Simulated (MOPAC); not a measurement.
# GeSiH6O2 (SMILES O[SiH2][O][GeH3]) at MNDO

What is the adiabatic ionisation energy of GeSiH6O2 at MNDO? 

The results are computed with MOPAC 23.2.5.

6 further runs of the same task are left out: 6 set aside as unsound or not needed.

## Step 1: The molecule

The species is GeSiH6O2 (10 atoms), meant as a singlet with charge 0. SMILES: `O[SiH2][O][GeH3]`. All atoms were displaced at random from a relaxed shape. The run starts from this shape.

Bond lengths: O1–Si2 1.633 Å, Si2–O3 1.649 Å, O3–Ge4 1.772 Å, O1–H5 0.969 Å, Si2–H6 1.485 Å, Si2–H7 1.480 Å, Ge4–H8 1.542 Å, Ge4–H9 1.520 Å, Ge4–H10 1.541 Å. Some angles: O1–Si2–O3 112.6°, Si2–O3–Ge4 133.8°, O1–Si2–H6 104.1°, O1–Si2–H7 109.9°, O3–Si2–H6 111.1°, O3–Si2–H7 106.3°, Si2–O1–H5 119.2°, O3–Ge4–H8 107.1°, O3–Ge4–H9 106.5°, O3–Ge4–H10 108.0°.

## Step 2: A structure relaxation at MNDO

calc.mop reads:

```
mndo cycles=300 gnorm=0.02 bonds disp mullik singlet aux(precision=9) threads=1
job GeH6O2Si
O[SiH2][O][GeH3]
O     -1.221330     1.312386    -1.188102
Si    -0.161884     1.379523     0.053044
O      0.010909    -0.072241     0.816742
Ge     0.618120    -1.658574     0.311585
H     -2.166039     1.210810    -0.997524
H      1.112435     1.805811    -0.580083
H     -0.644485     2.332198     1.077492
H     -0.588721    -2.457198    -0.220147
H      1.236093    -2.297687     1.544943
H      1.657005    -1.436498    -0.804443
```

The run is started by

```
$ mopac calc.mop
```

calc.out:

```text
MOPAC v23.2.5
MNDO CALCULATION RESULTS
[...]
 *  GNORM      - EXIT WHEN GRADIENT NORM DROPS BELOW 0.020
[...]
           Empirical Formula: H6 O2 Si Ge  =    10 atoms
      MOLECULAR POINT GROUP   :   C1
[...]
 CYCLE:     1 TIME:   0.008 TIME LEFT:  2.00D  GRAD.:   130.751 HEAT: -149.6320
[...]
 CYCLE:   112 TIME:   0.000 TIME LEFT:  2.00D  GRAD.:     0.019 HEAT: -163.0795
[...]
     SCF FIELD WAS ACHIEVED
[...]
                              SUM =       -163.07948 KCAL/MOL = FINAL HEAT OF FORMATION
          TOTAL ENERGY            =       -900.63774 EV
          ELECTRONIC ENERGY       =      -2443.51101 EV
          CORE-CORE REPULSION     =       1542.87327 EV
          COSMO AREA              =        139.66 SQUARE ANGSTROMS
          COSMO VOLUME            =        132.42 CUBIC ANGSTROMS
          GRADIENT NORM           =          0.01928          =       0.00610 PER ATOM
          IONIZATION POTENTIAL    =         10.620714 EV
          HOMO LUMO ENERGIES (EV) =        -10.621  1.823
          NO. OF FILLED LEVELS    =         13
          MOLECULAR WEIGHT        =        138.7217         POINT GROUP:  C1
[...]
                             CARTESIAN COORDINATES
   1    O       -1.340566432     1.622175891    -1.080649166
   2   Si       -0.202379034     1.478739795     0.119844846
   3    O        0.135460818    -0.100771861     0.207236541
   4   Ge        0.638244639    -1.766690420     0.388139533
   5    H       -1.882562315     0.934411590    -1.392032225
   6    H        0.924939890     2.208182935    -0.230101250
   7    H       -0.728443641     1.916945349     1.329614148
   8    H       -0.578053410    -2.625222422     0.327058433
   9    H        1.318228357    -1.906202125     1.706482054
  10    H        1.573977073    -2.097486640    -0.722803522
           Empirical Formula: H6 O2 Si Ge  =    10 atoms
[...]
              NET ATOMIC CHARGES AND DIPOLE CONTRIBUTIONS
  ATOM NO.   TYPE          CHARGE      No. of ELECS.   s-Pop       p-Pop
    1          O          -0.680767        6.6808     1.79067     4.89010
    2         Si           1.694915        2.3051     0.93544     1.36965
    3          O          -1.028439        7.0284     1.76914     5.25930
    4         Ge           1.828045        2.1720     0.81422     1.35773
    5          H           0.201519        0.7985     0.79848
    6          H          -0.355681        1.3557     1.35568
    7          H          -0.369381        1.3694     1.36938
    8          H          -0.431094        1.4311     1.43109
    9          H          -0.429988        1.4300     1.42999
   10          H          -0.429128        1.4291     1.42913
 DIPOLE           X         Y         Z       TOTAL
 POINT-CHG.     0.791    -0.853     0.868     1.452
 HYBRID        -0.444    -0.514    -0.222     0.715
 SUM            0.347    -1.368     0.646     1.552
[...]
 * JOB ENDED NORMALLY *
[...]
```

Wall time 0.34 s (1 thread of Intel Xeon Platinum 8488C (Sapphire Rapids), shared host).

Steps, from the record of the run:

```
step  energy from the first frame kept (eV)  largest force (eV/Å)
   0                                 0.0000                3.2057
   5                                -0.4091                0.9716
  10                                -0.4886                0.5758
  15                                -0.5518                0.5965
  20                                -0.5764                0.0784
  25                                -0.5787                0.0249
  30                                -0.5796                0.1142
  35                                -0.5815                0.1011
  40                                -0.5826                0.0372
  45                                -0.5828                0.0101
  50                                -0.5829                0.0062
  55                                -0.5829                0.0101
  60                                -0.5830                0.0050
  65                                -0.5830                0.0065
  70                                -0.5830                0.0642
  75                                -0.5830                0.0007
  80                                -0.5830                0.0007
  85                                -0.5831                0.0060
  90                                -0.5831                0.0120
  95                                -0.5831                0.0252
 100                                -0.5831                0.0033
 105                                -0.5831                0.0036
 110                                -0.5831                0.0006
 111                                -0.5831                0.0005
```

After the run. Bond lengths: O1–Si2 1.660 Å, Si2–O3 1.618 Å, O3–Ge4 1.750 Å, O1–H5 0.929 Å, Si2–H6 1.388 Å, Si2–H7 1.390 Å, Ge4–H8 1.490 Å, Ge4–H9 1.490 Å, Ge4–H10 1.490 Å. Some angles: O1–Si2–O3 105.5°, Si2–O3–Ge4 174.5°, O1–Si2–H6 109.2°, O1–Si2–H7 110.0°, O3–Si2–H6 110.9°, O3–Si2–H7 109.9°, Si2–O1–H5 125.3°, O3–Ge4–H8 108.0°, O3–Ge4–H9 108.2°, O3–Ge4–H10 108.4°.

## Step 3: The doublet cation: a geometry optimisation at MNDO

run.mop reads:

```
GNORM=0.05 CYCLES=300 DISP CHARGE=1 MNDO AUX(PRECISION=6) THREADS=1


O     -1.340566 1     1.622176 1    -1.080649 1
Si    -0.202379 1     1.478740 1     0.119845 1
O      0.135461 1    -0.100772 1     0.207237 1
Ge     0.638245 1    -1.766690 1     0.388140 1
H     -1.882562 1     0.934412 1    -1.392032 1
H      0.924940 1     2.208183 1    -0.230101 1
H     -0.728444 1     1.916945 1     1.329614 1
H     -0.578053 1    -2.625222 1     0.327058 1
H      1.318228 1    -1.906202 1     1.706482 1
H      1.573977 1    -2.097487 1    -0.722804 1
```

The run is started by

```
$ mopac run.mop
```

run.out:

```text
MOPAC v23.2.5
MNDO CALCULATION RESULTS
[...]
 *  GNORM      - EXIT WHEN GRADIENT NORM DROPS BELOW 0.050
[...]
           Empirical Formula: H6 O2 Si Ge  =    10 atoms
      MOLECULAR POINT GROUP   :   C1
[...]
 CYCLE:     1 TIME:   0.008 TIME LEFT:  2.00D  GRAD.:   129.783 HEAT:  74.97834
[...]
 CYCLE:    63 TIME:   0.000 TIME LEFT:  2.00D  GRAD.:     0.031 HEAT:  57.21933
[...]
     SCF FIELD WAS ACHIEVED
[...]
                              SUM =         57.21933 KCAL/MOL = FINAL HEAT OF FORMATION
          TOTAL ENERGY            =       -891.08468 EV
          ELECTRONIC ENERGY       =      -2425.80339 EV
          CORE-CORE REPULSION     =       1534.71871 EV
          COSMO AREA              =        138.06 SQUARE ANGSTROMS
          COSMO VOLUME            =        130.36 CUBIC ANGSTROMS
          GRADIENT NORM           =          0.03103          =       0.00981 PER ATOM
          IONIZATION POTENTIAL    =         15.699229 EV
          ALPHA SOMO LUMO (EV)    =        -15.704 -4.691
          BETA  SOMO LUMO (EV)    =        -15.699 -7.143
          NO. OF ALPHA ELECTRONS  =         13
          NO. OF BETA  ELECTRONS  =         12
          MOLECULAR WEIGHT        =        138.7217         POINT GROUP:  C1
[...]
                             CARTESIAN COORDINATES
   1    O       -1.375131655     1.617392495    -1.052864271
   2   Si       -0.265889994     1.394769451     0.061668475
   3    O        0.152688145    -0.095500443     0.206560461
   4   Ge        0.662889044    -1.829688134     0.397377542
   5    H       -1.871710442     1.122905684    -1.664321699
   6    H        0.739712112     2.496218417     0.236379365
   7    H       -0.333547516     2.294284202     1.263293063
   8    H       -0.610098281    -2.580132894     0.377929262
   9    H        1.365382338    -1.853882492     1.697441555
  10    H        1.533545638    -2.072812630    -0.771803865
           Empirical Formula: H6 O2 Si Ge  =    10 atoms
[...]
              NET ATOMIC CHARGES AND DIPOLE CONTRIBUTIONS
  ATOM NO.   TYPE          CHARGE      No. of ELECS.   s-Pop       p-Pop
    1          O          -0.669980        6.6700     1.74528     4.92470
    2         Si           1.820968        2.1790     0.89942     1.27961
    3          O          -0.977397        6.9774     1.77285     5.20454
    4         Ge           1.826119        2.1739     0.84654     1.32734
    5          H           0.289865        0.7101     0.71014
    6          H          -0.059792        1.0598     1.05979
    7          H          -0.059444        1.0594     1.05944
    8          H          -0.390398        1.3904     1.39040
    9          H          -0.390378        1.3904     1.39038
   10          H          -0.389563        1.3896     1.38956
 DIPOLE           X         Y         Z       TOTAL
 POINT-CHG.    -0.571     6.199     0.621     6.256
 HYBRID        -0.491    -0.276    -0.564     0.797
 SUM           -1.062     5.923     0.057     6.017
[...]
                    (S**2)  =    0.769604
[...]
 * JOB ENDED NORMALLY *
[...]
```

Run time: 0.22 s. Hardware: 1 thread of Intel Xeon Platinum 8488C (Sapphire Rapids), shared host.

The path in brief:

```
step  energy from the first frame kept (eV)  largest force (eV/Å)
   0                                 0.0000                3.1495
   3                                -0.3910                1.6538
   6                                -0.5847                0.6074
   9                                -0.6601                0.3181
  12                                -0.7040                0.3360
  15                                -0.7241                0.1851
  18                                -0.7369                0.2195
  21                                -0.7517                0.1594
  24                                -0.7593                0.1363
  27                                -0.7653                0.1241
  30                                -0.7677                0.0595
  33                                -0.7687                0.0400
  36                                -0.7693                0.0231
  39                                -0.7697                0.0445
  42                                -0.7700                0.0090
  45                                -0.7701                0.0066
  48                                -0.7701                0.0038
  51                                -0.7701                0.0063
  54                                -0.7701                0.0041
  57                                -0.7701                0.0086
  60                                -0.7701                0.0014
  62                                -0.7701                0.0007
```

After the run. Bond lengths: O1–Si2 1.588 Å, Si2–O3 1.555 Å, O3–Ge4 1.818 Å, O1–H5 0.930 Å, Si2–H6 1.502 Å, Si2–H7 1.503 Å, Ge4–H8 1.478 Å, Ge4–H9 1.478 Å, Ge4–H10 1.478 Å. Some angles: O1–Si2–O3 112.8°, Si2–O3–Ge4 179.0°, O1–Si2–H6 116.5°, O1–Si2–H7 116.5°, O3–Si2–H6 120.8°, O3–Si2–H7 120.8°, Si2–O1–H5 139.4°, O3–Ge4–H8 104.0°, O3–Ge4–H9 104.0°, O3–Ge4–H10 103.8°.

## Step 4: What came out

At MNDO:

| quantity | value |
| --- | --- |
| run 1, MNDO: total energy at the end | -33.09783 Eh |
| run 1, MNDO: dipole moment | 1.55 D |
| run 1, MNDO: HOMO energy | -10.62 eV |
| run 1, MNDO: LUMO energy | 1.82 eV |
| run 1, MNDO: HOMO–LUMO gap | 12.44 eV |
| run 1, MNDO: heat of formation | -163.1 kcal/mol |
| doublet cation: total energy at the end | -32.74676 Eh |
| doublet cation: HOMO energy (over α and β) | -15.70 eV |
| doublet cation: LUMO energy (over α and β) | -7.14 eV |
| doublet cation: heat of formation | 57.2 kcal/mol |
| doublet cation: ⟨S²⟩ | 0.770 |
| adiabatic ionisation energy (to the doublet cation, no zero-point term) | 9.553 eV |

The adiabatic ionisation energy (to the doublet cation, no zero-point term) is 9.55 eV (220 kcal/mol). The optimisation (run 1, MNDO) took 111 steps and changed the energy by -0.583 eV. Mulliken charges (run 1, MNDO) run from -1.16 on O3 to +2.17 on Ge4. The optimisation (doublet cation) took 62 steps and changed the energy by -0.770 eV.
